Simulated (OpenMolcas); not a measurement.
# A workflow on SnH2O2 (SMILES [OH][Sn][OH]), part 2 of 2

OpenMolcas 26.06.

**5. A geometry optimisation at CASSCF(4,4)/ANO-RCC-VDZ (DKH2, 5 states averaged, root 2) (run 15)**

File step15.input:

```
>>> EXPORT MOLCAS_PRINT=2

&GATEWAY
  Coord
  5
  angstrom
  O       -0.984300       0.177800      -0.613800
  Sn      -0.153700      -0.943900       0.800900
  O        1.561800       0.002900       0.636100
  H       -1.901200      -0.005600      -0.831400
  H        1.527200       0.695100      -0.033300
  Basis = ANO-RCC-VDZ
  Group = NoSym
>>> COPY $CurrDir/step2.RasOrb $Project.RasOrb
>>> EXPORT MOLCAS_MAXITER=40
>>> Do While

&SEWARD

&RASSCF
  FileOrb = $Project.RasOrb
  Spin = 1
  Nactel = 4 0 0
  Inactive = 32
  Ras2 = 4
  CIRoot = 5 5 1
  RlxRoot = 2
  OrbListing = Nothing

&SLAPAF
>>> EndDo
```

The run is started by

```bash
export MOLCAS_MEM=1860
pymolcas step15.input > step15.log
```

What it wrote:

```text
--- Start Module: gateway ---

                                              &GATEWAY

                       available to each process: 1.9 GB of memory, 1 thread

++    Symmetry information:
      ---------------------

                    Character Table for C1

                             E
                    a        1  x, y, xy, Rz, z, xz, Ry, yz, Rx, I
--

++    Basis set information:
      ----------------------

      Basis set label: O.ANO-RCC...3S2P.

      Electronic valence basis set:
      ------------------
      Associated Effective Charge   8.000000 au
      Associated Actual Charge      8.000000 au
      Nuclear Model: Point charge

      Shell  nPrim  nBasis  Cartesian Spherical Contaminant
         s      14       3        X
         p       9       2        X

      Basis set label: SN.ANO-RCC...6S5P2D.

      Electronic valence basis set:
      ------------------
      Associated Effective Charge  50.000000 au
      Associated Actual Charge     50.000000 au
      Nuclear Model: Point charge

      Shell  nPrim  nBasis  Cartesian Spherical Contaminant
         s      22       6        X
         p      19       5        X
         d      13       2                 X

      Basis set label: O.ANO-RCC...3S2P.

      Electronic valence basis set:
      ------------------
      Associated Effective Charge   8.000000 au
      Associated Actual Charge      8.000000 au
      Nuclear Model: Point charge

      Shell  nPrim  nBasis  Cartesian Spherical Contaminant
         s      14       3        X
         p       9       2        X

      Basis set label: H.ANO-RCC...2S.

      Electronic valence basis set:
      ------------------
      Associated Effective Charge   1.000000 au
      Associated Actual Charge      1.000000 au
      Nuclear Model: Point charge

      Shell  nPrim  nBasis  Cartesian Spherical Contaminant
         s       8       2        X
--

++    Molecular structure info:
      -------------------------

                    ************************************************
                    **** Cartesian Coordinates / bohr, angstrom ****
                    ************************************************

     Center  Label                x              y              z                     x              y              z
        1      O1              -1.860057       0.335993      -1.159914             -0.984300       0.177800      -0.613800
        2      SN2             -0.290451      -1.783712       1.513482             -0.153700      -0.943900       0.800900
        3      O3               2.951374       0.005480       1.202055              1.561800       0.002900       0.636100
        4      H4              -3.592747      -0.010582      -1.571118             -1.901200      -0.005600      -0.831400
        5      H5               2.885990       1.313549      -0.062928              1.527200       0.695100      -0.033300

                    ***************************************
                    *    InterNuclear Distances / bohr    *
                    ***************************************

               1 O1            2 SN2           3 O3            4 H4            5 H5
    1 O1       0.000000
    2 SN2      3.755511        0.000000
    3 O3       5.370103        3.715862        0.000000
    4 H4       1.814227        4.854267        7.107480        0.000000
    5 H5       4.968295        4.708277        1.820851        6.782477        0.000000

                    *******************************************
                    *    InterNuclear Distances / angstrom    *
                    *******************************************

               1 O1            2 SN2           3 O3            4 H4            5 H5
    1 O1       0.000000
    2 SN2      1.987331        0.000000
    3 O3       2.841736        1.966349        0.000000
    4 H4       0.960047        2.568767        3.761117        0.000000
    5 H5       2.629109        2.491513        0.963553        3.589132        0.000000
--

            Nuclear Potential Energy            258.68079409 au

--- Stop Module: gateway /rc=_RC_ALL_IS_WELL_ ---

>>> COPY step2.RasOrb step15.RasOrb

>>> EXPORT MOLCAS_MAXITER = 40

--- Start Module: seward ---

                                              &SEWARD

                       available to each process: 1.9 GB of memory, 1 thread

               SEWARD will generate:
                  Multipole Moment integrals up to order  2
                  Kinetic Energy integrals
                  Nuclear Attraction integrals (point charge)
                  One-Electron Hamiltonian integrals
                  Velocity integrals
                  Relativistic Douglas-Kroll-Hess integrals:
                    - Parametrization         : EXP
                    - DKH order of Hamiltonian: 2
                    - DKH order of Properties : 0
                         - multipole moment operators
                         - electric potential operators
                         - contact operators
                  Orbital angular momentum around ( -0.1175  -1.3456   1.1728 )
                  Velocity quadrupole around ( -0.1175  -1.3456   1.1728 )
                  Atomic mean-field integrals
                  Two-Electron Repulsion integrals

                   Integrals are discarded if absolute value <: 1.00E-14
                   Integral cutoff threshold is set to       <: 1.00E-16

            Nuclear Potential Energy            258.68079409 au

      Basis set specifications :
      Symmetry species         a
      Basis functions           53

--- Stop Module: seward /rc=_RC_ALL_IS_WELL_ ---
--- Module seward spent 2 seconds ---

[... 100 lines left out ...]
      Convergence after  4 iterations
[... 12 lines left out ...]
      conf/sym  1111     Coeff  Weight
[... 9 lines left out ...]
      printout of CI-coefficients larger than  0.05 for root  3
[... 7 lines left out ...]
      energy=   -6323.235683
[... 5 lines left out ...]
      conf/sym  1111     Coeff  Weight
[... 13 lines left out ...]
      Natural orbitals and occupation numbers for root  4
[... 13 lines left out ...]
      RASSCF energy for state  2                  -6323.31054908
[... 14 lines left out ...]
::    RASSCF root number  3 Total energy:  -6323.27820806
[... 31 lines left out ...]
      Dipole Moment (debye):
[... 195 lines left out ...]
      Dipole Moment (debye):
[... 194 lines left out ...]
      Dipole Moment (debye):
[... 72 lines left out ...]
      Natural orbitals for root   4 are written to the RASORB.4 file
[... 3 lines left out ...]
      Spin density orbitals for root   3 are written to the SPDORB.3 file
[... 64 lines left out ...]
     Natural orbitals are used in the last CI
[... 21 lines left out ...]
      Dipole Moment (debye):
[... 83 lines left out ...]
 Convergence criterion on energy change <=: 0.0E+00
[... 46 lines left out ...]
 Convergence not reached yet!
[... 167 lines left out ...]
Iter      Energy       Change     Norm      Max    Element    Max     Element     Final Energy Update Update   Index
[... 88 lines left out ...]
       +  Value      Threshold Converged? +  Value      Threshold Converged? +
[... 89 lines left out ...]
 Convergence not reached yet!
[... 150 lines left out ...]
Iter      Energy       Change     Norm      Max    Element    Max     Element     Final Energy Update Update   Index
[... 93 lines left out ...]
       +  Value      Threshold Converged? +  Value      Threshold Converged? +
[... 89 lines left out ...]
 Convergence not reached yet!
[... 149 lines left out ...]
Iter      Energy       Change     Norm      Max    Element    Max     Element     Final Energy Update Update   Index
[... 91 lines left out ...]
       +  Value      Threshold Converged? +  Value      Threshold Converged? +
[... 89 lines left out ...]
 Convergence not reached yet!
[... 149 lines left out ...]
Iter      Energy       Change     Norm      Max    Element    Max     Element     Final Energy Update Update   Index
[... 91 lines left out ...]
       +  Value      Threshold Converged? +  Value      Threshold Converged? +
[... 89 lines left out ...]
 Convergence not reached yet!
[... 121 lines left out ...]
       +  Value      Threshold Converged? +  Value      Threshold Converged? +
[... 89 lines left out ...]
 Convergence not reached yet!
[... 149 lines left out ...]
Iter      Energy       Change     Norm      Max    Element    Max     Element     Final Energy Update Update   Index
[... 91 lines left out ...]
       +  Value      Threshold Converged? +  Value      Threshold Converged? +
[... 89 lines left out ...]
 Convergence not reached yet!
[... 149 lines left out ...]
Iter      Energy       Change     Norm      Max    Element    Max     Element     Final Energy Update Update   Index
[... 91 lines left out ...]
       +  Value      Threshold Converged? +  Value      Threshold Converged? +
[... 89 lines left out ...]
 Convergence not reached yet!
[... 149 lines left out ...]
Iter      Energy       Change     Norm      Max    Element    Max     Element     Final Energy Update Update   Index
[... 91 lines left out ...]
       +  Value      Threshold Converged? +  Value      Threshold Converged? +
[... 89 lines left out ...]
 Convergence not reached yet!
[... 149 lines left out ...]
Iter      Energy       Change     Norm      Max    Element    Max     Element     Final Energy Update Update   Index
[... 91 lines left out ...]
       +  Value      Threshold Converged? +  Value      Threshold Converged? +
[... 6 lines left out ...]
 Convergence not reached yet!

*****************************************************************************************************************
*****************************************************************************************************************

++ Geometry section

********************************************************************************
  Geometrical information of the new structure
********************************************************************************

 *********************************************************
 * Nuclear coordinates for the next iteration / bohr     *
 *********************************************************
  ATOM              X               Y               Z
  O1              -1.169228       -0.213497       -0.342666
  SN2             -2.203317       -3.095923        1.949109
  O3               3.676878        1.503571        0.083271
  H4              -2.099847        0.705744       -1.613958
  H5               1.889622        0.960831       -0.154180

 *********************************************************
 * Nuclear coordinates for the next iteration / angstrom *
 *********************************************************
  ATOM              X               Y               Z
  O1              -0.618729       -0.112978       -0.181331
  SN2             -1.165945       -1.638292        1.031424
  O3               1.945720        0.795656        0.044065
  H4              -1.111191        0.373464       -0.854070
  H5               0.999945        0.508450       -0.081589

--
--- Stop Module: slapaf /rc=_RC_CONTINUE_LOOP_ ---

>>> END DO

--- Start Module: seward ---
--- Stop Module: seward /rc=_RC_ALL_IS_WELL_ ---
--- Module seward spent 2 seconds ---

--- Start Module: rasscf ---
--- Stop Module: rasscf /rc=_RC_ALL_IS_WELL_ ---
           step15.RasOrb.2 step15.RasOrb.3 step15.RasOrb.4 step15.RasOrb.5 step15.rasscf.h5 step15.SpdOrb.1 step15.SpdOrb.2 step15.SpdOrb.3 step15.SpdOrb.4 step15.SpdOrb.5 xmldump
--- Module rasscf spent 1 second ---

--- Start Module: slapaf ---
--- Stop Module: slapaf /rc=_RC_INVOKED_OTHER_MODULE_ ---

--- Start Module: alaska ---
--- Stop Module: alaska /rc=_RC_INVOKED_OTHER_MODULE_ ---

--- Start Module: mclr ---

--- Stop Module: mclr /rc=_RC_ALL_IS_WELL_ ---

--- Start Module: alaska ---
--- Stop Module: alaska /rc=_RC_ALL_IS_WELL_ ---
--- Module alaska spent 7 seconds ---

>>> EXPORT MOLCAS_TRAP = UNKNOWN_VARIABLE

--- Start Module: slapaf ---

**********************************************************************************************************************
*                                    Energy Statistics for Geometry Optimization                                     *
**********************************************************************************************************************
                       Energy     Grad      Grad              Step                 Estimated   Geom       Hessian
Iter      Energy       Change     Norm      Max    Element    Max     Element     Final Energy Update Update   Index
  1  -6323.31054908  0.00000000 0.177274 -0.095896 nrc001  -0.196821  nrc001    -6323.32864655 RS-RFO  None      0
  2  -6323.33988531 -0.02933623 0.111289  0.059608 nrc004   0.189886* nrc004    -6323.35424035 RS-RFO  BFGS      0
  3  -6323.36258059 -0.02269528 0.065592  0.052044 nrc008   0.221096* nrc008    -6323.37175083 RS-RFO  BFGS      0
[... 36 lines of this table left out ...]
 40  -6323.40647332 -0.00000499 0.001252  0.000712 nrc007   0.006877  nrc003    -6323.40647576 RS-RFO  BFGS      0

       +----------------------------------+----------------------------------+
       +    Cartesian Displacements       +    Gradient in internals         +
       +  Value      Threshold Converged? +  Value      Threshold Converged? +
 +-----+----------------------------------+----------------------------------+
 + RMS + 6.7180E-03  1.2000E-03     No    + 4.1724E-04  3.0000E-04     No    +
 +-----+----------------------------------+----------------------------------+
 + Max + 1.0179E-02  1.8000E-03     No    + 7.1212E-04  4.5000E-04     No    +
 +-----+----------------------------------+----------------------------------+

 No convergence after max iterations

*****************************************************************************************************************
*****************************************************************************************************************

++ Geometry section

********************************************************************************
  Geometrical information of the final structure
********************************************************************************

  NOTE: on convergence the final predicted structure will be printed here.
  This is not identical to the structure printed in the head of the output.

 *********************************************************
 * Nuclear coordinates of the final structure / bohr     *
 *********************************************************
  ATOM              X               Y               Z
  O1              -1.170033       -0.215658       -0.340710
  SN2             -2.211590       -3.098579        1.948069
  O3               3.681158        1.511183        0.078040
  H4              -2.099712        0.704313       -1.612614
  H5               1.894285        0.959469       -0.151209

 *********************************************************
 * Nuclear coordinates of the final structure / angstrom *
 *********************************************************
  ATOM              X               Y               Z
  O1              -0.619155       -0.114121       -0.180296
  SN2             -1.170323       -1.639698        1.030874
  O3               1.947985        0.799683        0.041297
  H4              -1.111120        0.372706       -0.853358
  H5               1.002412        0.507729       -0.080016

                    ***************************************
                    *    InterNuclear Distances / bohr    *
                    ***************************************

               1 O1            2 SN2           3 O3            4 H4            5 H5
    1 O1       0.000000
    2 SN2      3.825518        0.000000
    3 O3       5.166371        7.711770        0.000000
    4 H4       1.824387        5.210851        6.076826        0.000000
    5 H5       3.287382        6.142714        1.884107        4.260613        0.000000

                    *******************************************
                    *    InterNuclear Distances / angstrom    *
                    *******************************************

               1 O1            2 SN2           3 O3            4 H4            5 H5
    1 O1       0.000000
    2 SN2      2.024377        0.000000
    3 O3       2.733926        4.080893        0.000000
    4 H4       0.965424        2.757463        3.215718        0.000000
    5 H5       1.739608        3.250584        0.997026        2.254619        0.000000
--
--- Stop Module: slapaf /rc=_RC_NOT_CONVERGED_ ---

.#######################.
.# Convergence problem #.
.#######################.

    Timing: Wall=540.27 User=493.17 System=41.99
```

Wall time 9 min (1 thread of Arm Neoverse V2, shared host); peak memory 0.47 GiB.

The run stopped without converging.

**6. All runs side by side**

```
run                                                                                                              level  start basis        task       partner    energy (Eh)  dipole moment (D) of the reference  wall time
  1                                                                                               HF/ANO-RCC-MB (DKH2)            –      energy          base   -6323.338301                                2.48      3.9 s
  2                                                                  CASSCF(4,4)/ANO-RCC-VDZ (DKH2, 5 states averaged)   ANO-RCC-MB     excited          base   -6323.442556                                3.30       13 s
  3                                                                  RASSCF(4,4)/ANO-RCC-VDZ (DKH2, 5 states averaged)            –     excited          base   -6323.442005                                3.30      6.6 s
  4      CASPT2[IPEA 0](4,4)/ANO-RCC-VDZ (DKH2, ipea shift 0 Eh, pt2 variant SS, real shift 0.1 Eh, 6 states averaged)            –     excited          base   -6323.788313                                3.58      8.1 s
  5                                                                                     CASSCF(4,4)/ANO-RCC-VDZ (DKH2)            –    optimise          base   -6323.542211                                0.50    5.1 min
  6      CASPT2[IPEA 0](4,4)/ANO-RCC-VDZ (DKH2, ipea shift 0 Eh, pt2 variant SS, real shift 0.1 Eh, 5 states averaged)            –  spin-orbit          base   -6323.777616                                   –       11 s
  7                              CASPT2(4,4)/ANO-RCC-VDZ (DKH2, ipea shift 0.25 Eh, pt2 variant SS, real shift 0.3 Eh)            –      energy  O3–H5 1.93 Å   -6323.650840                                4.63      8.4 s
  8                                                                  CASSCF(4,4)/ANO-RCC-VDZ (DKH2, 5 states averaged)            –     excited          base   -6323.442555                                3.30      5.7 s
  9                                                        MC-PDFT[trevPBE](4,4)/ANO-RCC-VDZ (DKH2, 5 states averaged)            –     excited       triplet   -6326.632681                                5.59      8.7 s
 10  CASPT2[IPEA 0](4,4)/ANO-RCC-VDZ (DKH2, RICD fitting, ipea shift 0 Eh, pt2 variant XMS, 5 states averaged, root 1)            –    optimise          base   -6323.822028                                2.43    3.3 min
 11                                        MC-PDFT[tPBE](4,4)/ANO-RCC-VDZ (DKH2, hybrid share 0.25, 5 states averaged)            –     excited          base   -6325.653321                                   –      7.2 s
 12                                     PC-NEVPT2(4,4)/ANO-RCC-VDZ (DKH2, pt2 variant QD-PC-NEVPT2, 5 states averaged)            –     excited          base   -6323.825993                                3.30      6.3 s
 13                                                          MC-PDFT[ftPBE](4,4)/ANO-RCC-VDZ (DKH2, 5 states averaged)            –     excited          base   -6327.041528                                3.30      7.2 s
 14                                                          CASSCF(4,4)/ANO-RCC-VDZ (DKH2, root 5, 5 states averaged)            –    gradient          base   -6323.204954                                   –       16 s
 15                                                          CASSCF(4,4)/ANO-RCC-VDZ (DKH2, 5 states averaged, root 2)            –    optimise          base  not converged                                   –      9 min
```

**7. Outcome**

The summary covers parts 1 to 2.

| quantity | value |
| --- | --- |
| run 14, CASSCF(4,4)/ANO-RCC-VDZ: energy of root 5 | -6323.20495 Eh |
| run 14, CASSCF(4,4)/ANO-RCC-VDZ: largest force on an atom | 8.989 eV/Å |
| run 14, CASSCF(4,4)/ANO-RCC-VDZ: lowest excitation energy within this active space | 3.59 eV |

What this shows: In run 1 the basis is minimal, so the values are rough. All runs together took 19 min, the longest 9 min. 1 of the 15 runs did not end normally.
